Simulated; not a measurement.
# Hf: what a guessed cell relaxes into, part 2 of 2

Where does this trial cell of Hf go when cell and atoms are let free?

DFT PBE, scalar-relativistic, plane waves, PAW. The steps go on from the part before.

### 4 Relaxation on the finer mesh

The end of the coarse run is the new start.

Contents of input.yaml:

```yaml
crystal:
  lattice:
    - [2.8312441565, 0.0, 0.0]
    - [0.0, 2.8312441565, 0.0]
    - [0.0, 0.0, 23.8]
  atoms:
    - { symbol: Hf, position: [0.0, 0.0, 0.2941176471] }
  periodic: [true, true, false]
basis:
  ecutwfc: 420
kpoints:
  mp_grid: { grid: [20, 20, 1] }
hamiltonian:
  xc: pbe
scf:
  occupations: { method: gaussian, width: 0.1 }
output:
  forces: true
  stress: true
  eigenvalues: true
  write_density: true
  write_potential: true
  elf: true
  volumetric_format: npy
relax:
  adjacent_minimum: "off"
  f_tol: 0.01
  max_steps: 80
  cell: { stress_2d_tol: 0.02 }
```

The run is started by

```sh
> dft run input.yaml --threads 1 --pin off --max-ram 2048MiB --backend cpu --events-out ev --progress --plain --runs-dir out
```

Output (excerpt; [...] marks lines left out):

```text
Warning: RAYON_NUM_THREADS=1 ignored (pool sized by the plan → 1); use --threads N
[...]
Pseudopotentials: kind: paw
Pseudopotential: Hf, paw, valence charge 26, recommended cutoff 420 eV (normal), Hf.paw
Functional definition: PBE
[...]
Crystal: 1 atoms, lattice volume = 190.779 Å³
Basis set: ecut = 420 eV, 3747 PW (Γ), exchange–correlation on 40×40×320 points (8 copies of the dense FFT grid, shifted against one another)
Bands: 17, of which v1, the nominal top of the filled ones, is band 13 counted from 1 (12 counted from 0)
Symmetry: 16 space group operations
Space group: P4/mmm (ITA 123), of the structure as read, at distance tolerance 5.8e-5 Å
k-points: 66 of 400
[...]
SCF iter   1: F=—  HF=-15718.879063 eV  |F-HF|=—  |Δ(HF+E_count)|=         —  Δρ=1.72e-3  dr2=4.70e-3  ethr=1.77e-3  ⟨swp⟩=8.4  Hψ=7080  notcnv=0
[...]
Fermi energy:    -4.254678 eV
[...]
--- Forces (eV/Å), atoms counted from 1 ---
  atom   1  Hf    -0.00000000    -0.00000000     0.00000000
[...]
--- 2D stress c σ (N/m, compression-positive) ---
        0.018068       0.000000       0.000000
        0.000000       0.018068       0.000000
        0.000000       0.000000       0.000000
  P = ½ c Tr σ = 0.0181 N/m
--- Band table (eV; the first three rows and the last of 66) ---
  k-point 0: bands = ["-66.3339", "-35.2162", "-34.2744", "-34.2744", "-16.3115", "-16.2592", "-16.2398", "-16.2398", "-16.1809", "-16.1569", "-16.1569", "-9.4975", "-5.8363", "-4.6086", "-4.0236", "-0.2901", "-0.0717"]
[...]
--- Relaxed structure (3 steps of the walk, 3 accepted, 1 SCFs on fresh bases) ---
  F+E_penalty+E_count = -15718.89536612 eV   max|allowed force component| = 0.000e0 eV/Å   (the final SCF, on the basis selected at the relaxed cell)
  cell:  # Å, volume = 183.7725 Å³
    - [2.7787647848195203, 4.735988203346742e-35, 0.0]
    - [4.735988203346742e-35, 2.7787647848195203, 0.0]
    - [0.0, 0.0, 23.8]
  atoms:
    - { symbol: Hf, position: [0.0, 0.0, 0.2941176471] }
```

Run time: 49 s. Hardware: 1 thread of AMD EPYC 7R13 (Zen 3), shared host; peak memory 0.59 GiB.

The steps of the relaxation:

| step | energy from step 1 (eV/cell) | largest force component (eV/Å) | area (Å²) |
| --- | --- | --- | --- |
| 1 | 0.0000 | 0.0000 | 8.016 |
| 2 | -0.0146 | 0.0000 | 7.758 |
| 3 | -0.0148 | 0.0000 | 7.722 |
| 4 | -0.0146 | 0.0000 | 7.722 |

Step 1 is the start. The plane-wave basis is chosen anew at step 4, where the geometry repeats and the energy can jump.

|  | before | after |
| --- | --- | --- |
| a (Å) | 2.831 | 2.779 |
| b (Å) | 2.831 | 2.779 |
| γ (°) | 90.0 | 90.0 |
| area (Å²/atom) | 8.02 | 7.72 |
| thickness between outermost nuclei (Å) | 0.00 | 0.00 |
| shortest distance (Å) | 2.831 | 2.779 |
| layer group | p4/mmm (No. 61) | p4/mmm (No. 61) |

Density in a lattice plane of the grid's cell (edges 2.78 and 23.80 Å, at 0.000 of the third edge), which holds Hf.

Values in e/Å³, 12 rows by 6 columns:
```
0.00 0.00 0.00 0.00 0.00 0.00
0.00 0.00 0.00 0.00 0.00 0.00
0.00 0.00 0.00 0.00 0.00 0.00
0.00 0.00 0.00 0.00 0.00 0.00
0.00 0.00 0.00 0.00 0.00 0.00
0.00 0.00 0.00 0.00 0.00 0.00
0.00 0.00 0.00 0.00 0.00 0.00
1.12 0.57 0.20 0.16 0.20 0.57
0.45 0.27 0.15 0.13 0.15 0.27
0.00 0.00 0.00 0.00 0.00 0.00
0.00 0.00 0.00 0.00 0.00 0.00
0.00 0.00 0.00 0.00 0.00 0.00
```
Columns run along the first of these edges and rows up along the second, over one cell in 6 and 12 even steps from the bottom left corner. Atoms in the plane (fractional): Hf at (0.00, 0.29).

ELF in the same plane.

Ten even steps from '0' (0.00) to '9' (0.82):
```
000000
000000
000000
000000
000000
000000
000000
000000
000000
000000
000000
000100
003630
994349
112521
001210
000000
000000
000000
000000
```
Columns run along the first of these edges and rows up along the second, over one cell in 6 and 20 even steps from the bottom left corner. Atoms in the plane (fractional): Hf at (0.00, 0.29).

Both are smooth fields of the valence electrons: close to the nuclei they are not physical.

Maxima of ELF outside the ion cores: 0.70 outside the outer layer, 2.3 Å from Hf.

### 5 Changed: occupations.width 0.001

input.yaml: that of step 4 with these lines changed.

```diff
@@ -15,11 +15,7 @@
 scf:
-  occupations: { method: gaussian, width: 0.1 }
+  occupations: { method: gaussian, width: 0.001 }
 output:
   forces: true
+  eigenvalues: true
   stress: true
-  eigenvalues: true
-  write_density: true
-  write_potential: true
-  elf: true
-  volumetric_format: npy
 relax:
```

The run is started by

```sh
> dft run input.yaml --threads 1 --pin off --max-ram 2048MiB --backend cpu --events-out ev --progress --plain --runs-dir out
```

Output (excerpt; [...] marks lines left out):

```text
Warning: RAYON_NUM_THREADS=1 ignored (pool sized by the plan → 1); use --threads N
[...]
[... 3 set-up lines as earlier in the session ...]
[...]
Crystal: 1 atoms, lattice volume = 190.779 Å³
Basis set: ecut = 420 eV, 3747 PW (Γ), exchange–correlation on 40×40×320 points (8 copies of the dense FFT grid, shifted against one another)
Bands: 17, of which v1, the nominal top of the filled ones, is band 13 counted from 1 (12 counted from 0)
[... 2 set-up lines as earlier in the session ...]
k-points: 66 of 400
[...]
SCF iter   1: F=—  HF=-15718.869527 eV  |F-HF|=—  |Δ(HF+E_count)|=         —  Δρ=2.02e-3  dr2=6.99e-3  ethr=1.77e-3  ⟨swp⟩=9.7  Hψ=7452  notcnv=0
[...]
Fermi energy:    -4.245803 eV
[...]
--- Forces (eV/Å), atoms counted from 1 ---
  atom   1  Hf     0.00000000     0.00000000     0.00000000
[...]
--- 2D stress c σ (N/m, compression-positive) ---
        0.000137       0.000000       0.000000
        0.000000       0.000137       0.000000
        0.000000       0.000000       0.000000
  P = ½ c Tr σ = 0.0001 N/m
--- Band table (eV; the first three rows and the last of 66) ---
  k-point 0: bands = ["-66.3232", "-35.1964", "-34.2646", "-34.2646", "-16.2979", "-16.2473", "-16.2272", "-16.2272", "-16.1674", "-16.1497", "-16.1497", "-9.4852", "-5.8334", "-4.5885", "-4.0010", "-0.2811", "-0.0641"]
[...]
--- Relaxed structure (4 steps of the walk, 4 accepted, 1 SCFs on fresh bases) ---
  F+E_penalty+E_count = -15718.88713847 eV   max|allowed force component| = 0.000e0 eV/Å   (the final SCF, on the basis selected at the relaxed cell)
  cell:  # Å, volume = 183.5660 Å³
    - [2.7772027990797628, -3.7887905626773936e-34, 0.0]
    - [-3.7887905626773936e-34, 2.7772027990797628, 0.0]
    - [0.0, 0.0, 23.8]
  atoms:
    - { symbol: Hf, position: [0.0, 0.0, 0.2941176471] }
```

Wall time 82 s (1 thread of AMD EPYC 7R13 (Zen 3), shared host); peak memory 0.58 GiB.

| run | ending | energy change | gap (eV) | force (eV/Å) | cycles | time |
| --- | --- | --- | --- | --- | --- | --- |
| step 4 | converged | 0 | 0.00 | 0.00 | - | 49 s |
| variant | converged | +0.8 meV/atom (σ→0) | 0.00 | 0.00 | - | 82 s |

Changing the smearing moves the energy by +0.8 meV/atom (σ→0 values), and the final volume goes from 183.77 to 183.57 Å³.

### 6 What came out

This closing draws on all 2 parts. Changes of volume or cell count from the first structure of part 1.

```
                              quantity                                value
symmetry at the end (tolerance 0.05 Å)          layer group p4/mmm (No. 61)
                          relaxed cell  a = 2.779 Å, b = 2.779 Å, γ = 90.0°
                                  area                         7.72 Å²/atom
    thickness between outermost nuclei                               0.00 Å
        energy over the standard state                        +2.47 eV/atom
                       gap on the mesh                         none (metal)
```

What this shows: The layer group p4/mmm (No. 61) is kept, and the area per atom shrinks by 7.1 % from the first guess. It lies above the element's standard state, so it is metastable at best. No finished test with a distortion of lower symmetry is shown, so the end may be a saddle point. Spin-orbit coupling is left out for Hf.
